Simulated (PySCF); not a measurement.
**B2O2 (diboron dioxide): CCSD(T)/aug-cc-pVDZ**

Aim: the vertical electron affinity of B2O2 (diboron dioxide) at CCSD(T)/aug-cc-pVDZ, from 2 runs. The job is set up through a Python script.

The results are computed with PySCF 2.14.0.

1 further run of the same task is left out (set aside as unsound or not needed). Runs told in other sessions of the task aren't counted.

### Step 1. The molecule

B2O2: 4 atoms, total charge 0, spin state singlet. SMILES: `O=BB=O`. The shape is that of a GFN2-xTB optimisation.

Bond lengths: O1–B2 1.188 Å, B2–B3 1.619 Å, B3–O4 1.188 Å. Angles: O1–B2–B3 179.4°, B2–B3–O4 179.6°.

### Step 2. A single-point energy at CCSD(T)/aug-cc-pVDZ

Input file job.py:

```python
from pyscf import gto, cc

mol = gto.M(
    atom=[
    ('O', (-0.733460, 0.451810, 1.802120)),
    ('B', (-0.300580, 0.189000, 0.727450)),
    ('B', (0.295060, -0.182970, -0.731290)),
    ('O', (0.738970, -0.457840, -1.798280)),
],
    max_memory=1860,
    verbose=3,
    basis='aug-cc-pvdz',
)

mf = mol.RHF()
mf.conv_tol = 1e-10
mf.kernel()
if not mf.converged:
    mf = mf.newton().run(mf.mo_coeff, mf.mo_occ)

mycc = cc.CCSD(mf, frozen=4)
mycc.kernel()
e_t = mycc.ccsd_t()
etot = mycc.e_tot + e_t
print('E = %.10f Eh' % etot)
```

Command:

```bash
$ OMP_NUM_THREADS=1 python job.py
```

The log of the run:

```text
<dir> SyntaxWarning: invalid escape sequence '\W'
  S = {(paw_set(r)[0], bool(re.search(r"spin_orbit\W+true|paw_fr", str((r.get("files") or {}).get("input") or "")) or re.search("(?i)spin.orbit\W+(value\W+)?(true|yes)|value\W+spin-orbit", json.dumps(r.get("inputs"), default=str)))) for r in records}
converged SCF energy = -199.207640599244
E(CCSD) = -199.7493184730674  E_corr = -0.5416778738237407
CCSD(T) correction = -0.0221920706581229
E = -199.7715105437 Eh
```

Wall time 29 s (1 thread of Arm Neoverse V2, shared host); peak memory 0.47 GiB.

### Step 3. The doublet anion, same level

Input file input.py:

```python
from pyscf import gto, scf, cc

system = gto.Mole()
system.atom = '''
O     -1.386039     0.853797     3.405513
B     -0.568014     0.357158     1.374681
B      0.557583    -0.345763    -1.381938
O      1.396451    -0.865192    -3.398257
'''
system.basis = 'aug-cc-pvdz'
system.verbose = 4
system.spin = 1
system.max_memory = 1860
system.unit = 'bohr'
system.charge = -1
system.build()

myscf = scf.UHF(system)
myscf.conv_tol = 1e-10
myscf.kernel()
if not myscf.converged:
    myscf = myscf.newton().run(myscf.mo_coeff, myscf.mo_occ)

mycc = cc.CCSD(myscf, frozen=4)
mycc.kernel()
e_t = mycc.ccsd_t()
etot = mycc.e_tot + e_t
print('Final energy', etot)
```

Command:

```bash
$ OMP_NUM_THREADS=1 python input.py
```

The log of the run:

```text
<dir> SyntaxWarning: invalid escape sequence '\W'
  S = {(paw_set(r)[0], bool(re.search(r"spin_orbit\W+true|paw_fr", str((r.get("files") or {}).get("input") or "")) or re.search("(?i)spin.orbit\W+(value\W+)?(true|yes)|value\W+spin-orbit", json.dumps(r.get("inputs"), default=str)))) for r in records}

PySCF version 2.14.0

[INPUT] num. atoms = 4
[INPUT] num. electrons = 27
[INPUT] charge = -1
[INPUT] spin (= nelec alpha-beta = 2S) = 1
[INPUT] symmetry False subgroup None
[INPUT] Mole.unit = bohr
[INPUT] Symbol           X                Y                Z      unit          X                Y                Z       unit  Magmom
[INPUT]  1 O     -0.733460252246   0.451809915152   1.802119871092 AA   -1.386039000000   0.853797000000   3.405513000000 Bohr   0.0
[INPUT]  2 B     -0.300580064284   0.188999874298   0.727449857485 AA   -0.568014000000   0.357158000000   1.374681000000 Bohr   0.0
[INPUT]  3 B      0.295060216796  -0.182969899979  -0.731290096504 AA    0.557583000000  -0.345763000000  -1.381938000000 Bohr   0.0
[INPUT]  4 O      0.738970045366  -0.457839889470  -1.798280161249 AA    1.396451000000  -0.865192000000  -3.398257000000 Bohr   0.0

nuclear repulsion = 67.3679103419532
number of shells = 32
number of NR pGTOs = 140
number of NR cGTOs = 92
basis = aug-cc-pvdz
ecp = {}

******** <class 'pyscf.scf.uhf.UHF'> ********
method = UHF
initial guess = minao
damping factor = 0
level_shift factor = 0
DIIS = <class 'pyscf.scf.diis.CDIIS'>
diis_start_cycle = 1
diis_space = 8
diis_damp = 0
SCF conv_tol = 1e-10
SCF conv_tol_grad = None
SCF max_cycles = 50
direct_scf = True
direct_scf_tol = 1e-13
number electrons alpha = 14  beta = 13
Set gradient conv threshold to 1e-05
init E= -199.632687008549

[... the frontier-level lines of each cycle are left out ...]


cycle= 1 E= -198.99794898498  delta_E= 0.635  |g|= 0.66  |ddm|= 3.28
cycle= 2 E= -199.064947391381  delta_E= -0.067  |g|= 0.591  |ddm|=  1.3
cycle= 3 E= -199.196075538228  delta_E= -0.131  |g|= 0.0387  |ddm|= 0.773
cycle= 4 E= -199.197917836778  delta_E= -0.00184  |g|= 0.011  |ddm|= 0.116
cycle= 5 E= -199.198107411754  delta_E= -0.00019  |g|= 0.00479  |ddm|= 0.0397
cycle= 6 E= -199.19815889305  delta_E= -5.15e-05  |g|= 0.0023  |ddm|= 0.0206
cycle= 7 E= -199.198175336243  delta_E= -1.64e-05  |g|= 0.00123  |ddm|= 0.00985
cycle= 8 E= -199.198181768021  delta_E= -6.43e-06  |g|= 0.000649  |ddm|= 0.0072
cycle= 9 E= -199.198183526554  delta_E= -1.76e-06  |g|= 0.000367  |ddm|= 0.00354
cycle= 10 E= -199.198183924089  delta_E= -3.98e-07  |g|= 0.000211  |ddm|= 0.00154
cycle= 11 E= -199.198184052281  delta_E= -1.28e-07  |g|= 0.000121  |ddm|= 0.000798
cycle= 12 E= -199.198184102878  delta_E= -5.06e-08  |g|= 7.34e-05  |ddm|= 0.000415
cycle= 13 E= -199.198184122035  delta_E= -1.92e-08  |g|= 2.7e-05  |ddm|= 0.000338
cycle= 14 E= -199.198184124802  delta_E= -2.77e-09  |g|= 9.63e-06  |ddm|= 0.000138
cycle= 15 E= -199.198184125287  delta_E= -4.85e-10  |g|= 4.98e-06  |ddm|= 6.9e-05
cycle= 16 E= -199.198184125411  delta_E= -1.24e-10  |g|= 2.5e-06  |ddm|= 3.29e-05
cycle= 17 E= -199.198184125451  delta_E= -3.99e-11  |g|= 1.33e-06  |ddm|= 1.89e-05
Extra cycle  E= -199.198184125457  delta_E= -5.97e-12  |g|= 1.03e-06  |ddm|= 3.8e-06
converged SCF energy = -199.198184125457  <S^2> = 0.7607178  2S+1 = 2.0106892

******** <class 'pyscf.cc.uccsd.UCCSD'> ********
CC2 = 0
CCSD nocc = (np.int64(10), np.int64(9)), nmo = (88, 88)
frozen orbitals 4
max_cycle = 50
direct = 0
conv_tol = 1e-07
conv_tol_normt = 1e-06
diis_space = 6
diis_start_cycle = 0
diis_start_energy_diff = 1e+09
Init t2, MP2 energy = -0.537829641141199
Init E_corr(UCCSD) = -0.537829641143439
cycle = 1  E_corr(UCCSD) = -0.524914894528554  dE = 0.0129147466  norm(t1,t2) = 0.129663
cycle = 2  E_corr(UCCSD) = -0.544454105632792  dE = -0.0195392111  norm(t1,t2) = 0.0427001
cycle = 3  E_corr(UCCSD) = -0.543361908888496  dE = 0.00109219674  norm(t1,t2) = 0.0303132
cycle = 4  E_corr(UCCSD) = -0.546005606065452  dE = -0.00264369718  norm(t1,t2) = 0.0121654
cycle = 5  E_corr(UCCSD) = -0.546215894744021  dE = -0.000210288679  norm(t1,t2) = 0.00510167
cycle = 6  E_corr(UCCSD) = -0.546017262445308  dE = 0.000198632299  norm(t1,t2) = 0.00329535
cycle = 7  E_corr(UCCSD) = -0.545957082607763  dE = 6.01798375e-05  norm(t1,t2) = 0.00185046
cycle = 8  E_corr(UCCSD) = -0.546034838190021  dE = -7.77555823e-05  norm(t1,t2) = 0.000717803
cycle = 9  E_corr(UCCSD) = -0.546053871578901  dE = -1.90333889e-05  norm(t1,t2) = 0.000441151
cycle = 10  E_corr(UCCSD) = -0.546044381214999  dE = 9.4903639e-06  norm(t1,t2) = 9.44839e-05
cycle = 11  E_corr(UCCSD) = -0.546046137583497  dE = -1.7563685e-06  norm(t1,t2) = 4.47511e-05
cycle = 12  E_corr(UCCSD) = -0.546043594308969  dE = 2.54327453e-06  norm(t1,t2) = 1.58317e-05
cycle = 13  E_corr(UCCSD) = -0.546043248538513  dE = 3.45770456e-07  norm(t1,t2) = 8.51774e-06
cycle = 14  E_corr(UCCSD) = -0.546043183195932  dE = 6.53425812e-08  norm(t1,t2) = 4.85101e-06
cycle = 15  E_corr(UCCSD) = -0.546043140962055  dE = 4.22338766e-08  norm(t1,t2) = 3.46044e-06
cycle = 16  E_corr(UCCSD) = -0.546043150381262  dE = -9.41920653e-09  norm(t1,t2) = 2.66267e-06
cycle = 17  E_corr(UCCSD) = -0.546043160016398  dE = -9.63513591e-09  norm(t1,t2) = 2.11251e-06
cycle = 18  E_corr(UCCSD) = -0.546043157290738  dE = 2.72565914e-09  norm(t1,t2) = 1.74518e-06
cycle = 19  E_corr(UCCSD) = -0.546043178583647  dE = -2.12929082e-08  norm(t1,t2) = 1.45675e-06
cycle = 20  E_corr(UCCSD) = -0.54604316436094  dE = 1.42227067e-08  norm(t1,t2) = 1.37181e-06
cycle = 21  E_corr(UCCSD) = -0.546043164902129  dE = -5.4118876e-10  norm(t1,t2) = 1.3348e-06
cycle = 22  E_corr(UCCSD) = -0.546043166197707  dE = -1.29557798e-09  norm(t1,t2) = 1.31666e-06
cycle = 23  E_corr(UCCSD) = -0.546043165072681  dE = 1.12502618e-09  norm(t1,t2) = 1.30514e-06
cycle = 24  E_corr(UCCSD) = -0.546043165688994  dE = -6.16313112e-10  norm(t1,t2) = 1.29944e-06
cycle = 25  E_corr(UCCSD) = -0.546043164198899  dE = 1.49009438e-09  norm(t1,t2) = 1.29623e-06
cycle = 26  E_corr(UCCSD) = -0.546043163176309  dE = 1.02259023e-09  norm(t1,t2) = 1.29306e-06
cycle = 27  E_corr(UCCSD) = -0.546043165201225  dE = -2.02491579e-09  norm(t1,t2) = 1.28599e-06
cycle = 28  E_corr(UCCSD) = -0.54604316698541  dE = -1.78418524e-09  norm(t1,t2) = 1.2785e-06
cycle = 29  E_corr(UCCSD) = -0.546043167007749  dE = -2.23390195e-11  norm(t1,t2) = 1.2698e-06
cycle = 30  E_corr(UCCSD) = -0.546043167167482  dE = -1.59733116e-10  norm(t1,t2) = 1.25799e-06
cycle = 31  E_corr(UCCSD) = -0.546043167347899  dE = -1.80416682e-10  norm(t1,t2) = 1.24638e-06
cycle = 32  E_corr(UCCSD) = -0.546043167962858  dE = -6.14959417e-10  norm(t1,t2) = 1.23262e-06
cycle = 33  E_corr(UCCSD) = -0.546043168840473  dE = -8.77614981e-10  norm(t1,t2) = 1.21301e-06
cycle = 34  E_corr(UCCSD) = -0.546043168804742  dE = 3.57317509e-11  norm(t1,t2) = 1.18665e-06
cycle = 35  E_corr(UCCSD) = -0.546043168138114  dE = 6.66627753e-10  norm(t1,t2) = 1.15156e-06
cycle = 36  E_corr(UCCSD) = -0.546043167823799  dE = 3.14314463e-10  norm(t1,t2) = 1.10204e-06
cycle = 37  E_corr(UCCSD) = -0.54604316733877  dE = 4.85029794e-10  norm(t1,t2) = 1.04822e-06
cycle = 38  E_corr(UCCSD) = -0.546043166787242  dE = 5.51527268e-10  norm(t1,t2) = 9.89686e-07
UCCSD converged
E(UCCSD) = -199.7442272922439  E_corr = -0.5460431667872423
UCCSD(T) correction = -0.0214811102424031
Final energy -199.76570840248633
```

Wall time 4.8 min (1 thread of Arm Neoverse V2, shared host); peak memory 2.6 GiB.

### Step 4. What came out

Level: CCSD(T)/aug-cc-pVDZ, 4 core orbitals frozen.

```
                                                                 quantity          value
                                               singlet B2O2: total energy  -199.77151 Eh
                       singlet B2O2: dipole moment (Hartree–Fock density)         0.05 D
                        singlet B2O2: HOMO energy (Hartree–Fock orbitals)      -14.78 eV
                        singlet B2O2: LUMO energy (Hartree–Fock orbitals)        0.66 eV
                      singlet B2O2: HOMO–LUMO gap (Hartree–Fock orbitals)       15.44 eV
                singlet B2O2: correlation energy (4 core orbitals frozen)     -563.9 mEh
                                             singlet B2O2: (T) correction     -22.19 mEh
                                              singlet B2O2: T1 diagnostic          0.022
                                              doublet anion: total energy  -199.76571 Eh
doublet anion: HOMO energy (Hartree–Fock orbitals) (highest over α and β)       -0.32 eV
 doublet anion: LUMO energy (Hartree–Fock orbitals) (lowest over α and β)        3.86 eV
               doublet anion: correlation energy (4 core orbitals frozen)     -567.5 mEh
                                            doublet anion: (T) correction     -21.48 mEh
                         doublet anion: ⟨S²⟩ of the reference determinant          0.761
                                             doublet anion: T1 diagnostic          0.023
                        vertical electron affinity (to the doublet anion)      -0.158 eV
```

**Reading.** The anion lies 0.16 eV (15.2 kJ/mol) above the neutral: the electron isn't bound at this level, and such a value depends on the basis. The T1 diagnostic (singlet B2O2) of 0.022 is above the customary mark for such species, so a single reference may not serve. The triples (singlet B2O2) make up 3.9 % of the correlation energy. The triples (doublet anion) make up 3.8 % of the correlation energy.
